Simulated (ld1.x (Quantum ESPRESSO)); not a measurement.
**Cadmium: generating and testing an RRKJ potential**

Aim: build the potential from the settings below, then test how well it stands in for the atom: other configurations, scattering, ghost states and the plane-wave cutoff that it needs.

Method: ld1.x (Quantum ESPRESSO) 7.5, LDA (PW92), scalar-relativistic.

**1. The atom and the settings**

The settings as typed:

```
element                 : cadmium (Cd, Z = 48)
type                    : norm-conserving RRKJ (Kleinman–Bylander form)
frozen core             : [Kr] 4d10
valence charge          : 2
reference configuration : 5s1 5p0 (charge +1)
partial waves           : 5s (bound): rc 2.20 bohr; 5d channel at 0.5 Ry: rc 2.35 bohr; 5p (bound, empty): rc 3.00 bohr
local potential         : the p channel
core correction         : Bessel-smoothed model core, default radius (core density twice the valence density)
```

An earlier all-electron run gives the scale for the radii.

All-electron outer shells of the reference configuration (LDA (PW92), scalar-relativistic, ld1.x):

```
shell  level (eV)  outermost node (bohr)  outermost maximum (bohr)
   4d      -20.75                   0.42                      0.98
   5s      -13.45                   1.06                      2.23
   5p       -7.61                   1.19                      2.80
   5d       -2.31                   1.72                      5.36
```

**2. Generating the potential**

Cd.in

```
 &input
   title='Cd', zed=48., rel=1, dft='PW', iswitch=3,
   config='[Kr] 4d10 5s1 5p0 5d-2',
   nld=3, rlderiv=3.25, eminld=-3.0, emaxld=5.0, deld=0.02
 /
 &inputp
   pseudotype=2, tm=.false., rho0=0.02, lloc=1,
   nlcc=.true., new_core_ps=.true.,
   file_pseudopw='Cd.UPF', file_wfcaegen='ae.wfc', file_wfcncgen='nc.wfc', file_beta='beta', file_chi='chi'
 /
3
5S  1  0   1.00   0.00  2.20  2.20  0.0
5D  3  2  -2.00   0.50  2.35  2.35  0.0
5P  2  1   0.00   0.00  3.00  3.00  0.0
 &test
   configts(1)='5s1 5p0'
 /
```

On the command line:

```
ld1.x < Cd.in > Cd.out
```

What the program wrote to Cd.out (without the banner and most projector matrices):

```text
     Program LD1 v.7.5
     --------------------------- All-electron run ----------------------------

     Cd
     scalar relativistic calculation

     atomic number is 48.00
     dft =PW   lsd =0 sic =0 latt =0  beta=0.20 tr2=1.0E-14
     Exchange-correlation= PW
                           (   1   4   0   0   0   0   0)
     mesh =1239 r(mesh) =  99.86297 a.u. xmin = -7.00 dx = 0.01250
     1 Ry =  13.60569312 eV, c = 137.03599908

     n l     nl                  e(Ry)          e(Ha)          e(eV)
     1 0     1S 1( 2.00)     -1947.8869      -973.9434    -26502.3513
     2 0     2S 1( 2.00)      -289.8056      -144.9028     -3943.0056
     2 1     2P 1( 6.00)      -260.2739      -130.1370     -3541.2071
     3 0     3S 1( 2.00)       -54.5069       -27.2535      -741.6046
     3 1     3P 1( 6.00)       -44.8189       -22.4095      -609.7923
     4 0     4S 1( 2.00)        -8.4347        -4.2173      -114.7595
     4 1     4P 1( 6.00)        -5.5797        -2.7899       -75.9160
     3 2     3D 1(10.00)       -29.6088       -14.8044      -402.8479
     4 2     4D 1(10.00)        -1.5249        -0.7625       -20.7473
     5 0     5S 1( 1.00)        -0.9887        -0.4943       -13.4516
     5 1     5P 1( 0.00)        -0.5593        -0.2797        -7.6102

     final scf error:  9.3E-16 reached in  27 iterations

     Etot =  -11178.515017 Ry,   -5589.257509 Ha, -152091.444897 eV

     Ekin =   11629.132901 Ry,    5814.566450 Ha,  158222.413537 eV
     Encl =  -27007.718219 Ry,  -13503.859110 Ha, -367458.726046 eV
     Eh   =    4498.027528 Ry,    2249.013764 Ha,   61198.782202 eV
     Exc  =    -297.957227 Ry,    -148.978613 Ha,   -4053.914590 eV

     normalization and overlap integrals

     s(1S/1S) =  1.000000  <r> =   0.0304  <r2> =    0.0013  r(max) =   0.0198
     s(2S/2S) =  1.000000  <r> =   0.1318  <r2> =    0.0205  r(max) =   0.1112
     s(2P/2P) =  1.000000  <r> =   0.1149  <r2> =    0.0161  r(max) =   0.0888
     s(3S/3S) =  1.000000  <r> =   0.3590  <r2> =    0.1474  r(max) =   0.3259
     s(3P/3P) =  1.000000  <r> =   0.3576  <r2> =    0.1485  r(max) =   0.3178
     s(4S/4S) =  1.000000  <r> =   0.8787  <r2> =    0.8755  r(max) =   0.7916
     s(4P/4P) =  1.000000  <r> =   0.9598  <r2> =    1.0567  r(max) =   0.8427
     s(3D/3D) =  1.000000  <r> =   0.3350  <r2> =    0.1335  r(max) =   0.2668
     s(4D/4D) =  1.000000  <r> =   1.2747  <r2> =    1.9688  r(max) =   0.9790
     s(5S/5S) =  1.000000  <r> =   2.6207  <r2> =    7.8067  r(max) =   2.2340
     s(5P/5P) =  1.000000  <r> =   3.3690  <r2> =   13.0070  r(max) =   2.7977

     ------------------------ End of All-electron run ------------------------

     --------------------- Generating NC pseudopotential ---------------------

      Generating local pot.: lloc=1, matching radius rcloc =   3.0000

      Computing core charge for nlcc:

       r > 2.44 : true rho core
      Core charge pseudized with two Bessel functions
      Integrated core pseudo-charge :   6.55

      Wfc   5S  rcut= 2.179  Estimated cut-off energy=        9.28 Ry
      Using 4 Bessel functions for this wfc, rho(0) = 0.020
      This function has    0 nodes for 0 < r <    2.179

      Wfc   5D  rcut= 2.349  Estimated cut-off energy=       39.90 Ry
      This function has    0 nodes for 0 < r <    2.349

     ------------------- End of pseudopotential generation -------------------

     [... the all-electron block is printed once more ...]


     Computing logarithmic derivative in   3.23028
     Computing logarithmic derivative in   3.23028
     Computing the partial wave expansion
     R is outside the sphere for l=    0 j= 0.00
       no projector for channel:   1
     R is outside the sphere for l=    2 j= 0.00

     ---------------------- Testing the pseudopotential ----------------------

     Cd
     scalar relativistic calculation

     atomic number is 48.00   valence charge is  2.00
     dft =PW   lsd =0 sic =0 latt =0  beta=0.20 tr2=1.0E-14
     mesh =1239 r(mesh) =  99.86297 xmin = -7.00 dx = 0.01250

     n l     nl             e AE (Ry)        e PS (Ry)    De AE-PS (Ry)
     1 0     5S   1( 1.00)       -0.98867       -0.98867        0.00000
     2 1     5P   1( 0.00)       -0.55934       -0.55934        0.00000

     eps = 7.5E-18  iter =  3

     Etot =  -11178.515017 Ry,   -5589.257509 Ha, -152091.444897 eV
     Etotps =    -7.240930 Ry,      -3.620465 Ha,     -98.517868 eV

     Ekin =       0.456571 Ry,       0.228286 Ha,       6.211967 eV
     Encl =      -1.322415 Ry,      -0.661207 Ha,     -17.992370 eV
     Ehrt =       0.343304 Ry,       0.171652 Ha,       4.670891 eV
     Ecxc =      -6.557678 Ry,      -3.278839 Ha,     -89.221748 eV
     (Ecc =      -5.938459 Ry,      -2.969229 Ha,     -80.796849 eV)
     Epseu=      -0.160713 Ry,      -0.080356 Ha,      -2.186607 eV

     ---------------------- End of pseudopotential test ----------------------
```

Wall time 1.5 s (1 thread of Neoverse-V2, shared host). This counts the later configuration tests of the new file too.

Partial waves on a coarse radial grid (AE all-electron, PS pseudo):

```
r (bohr)    5s AE   5s PS    5p AE   5p PS
   0.150  -0.0057  0.0718   0.0323  0.0030
   0.300   0.1945  0.1252   0.1411  0.0121
   0.450  -0.0760  0.1512  -0.0430  0.0272
   0.600  -0.2940  0.1547  -0.2053  0.0485
   0.750  -0.3135  0.1525  -0.2510  0.0761
   0.900  -0.1937  0.1652  -0.2036  0.1100
   1.050  -0.0156  0.2074  -0.1058  0.1500
   1.200   0.1679  0.2819   0.0103  0.1958
   1.350   0.3302  0.3783   0.1259  0.2467
   1.500   0.4615  0.4791   0.2318  0.3012
   1.650   0.5603  0.5673   0.3238  0.3574
   1.800   0.6294  0.6328   0.4009  0.4127
   1.950   0.6728  0.6740   0.4634  0.4643
   2.100   0.6950  0.6951   0.5124  0.5094
   2.250   0.7000  0.7000   0.5490  0.5460
   2.400   0.6918  0.6918   0.5748  0.5731
   2.550   0.6734  0.6734   0.5911  0.5905
   2.700   0.6475  0.6475   0.5993  0.5992
   2.850   0.6164  0.6164   0.6005  0.6005
   3.000   0.5818  0.5818   0.5959  0.5959
   3.150   0.5452  0.5452   0.5865  0.5865
   3.300   0.5077  0.5077   0.5731  0.5731
   3.450   0.4702  0.4702   0.5566  0.5566
   3.600   0.4333  0.4333   0.5376  0.5376
   3.750   0.3977  0.3977   0.5167  0.5167
   3.900   0.3635  0.3635   0.4945  0.4945
```

[end of part 1 of 2]
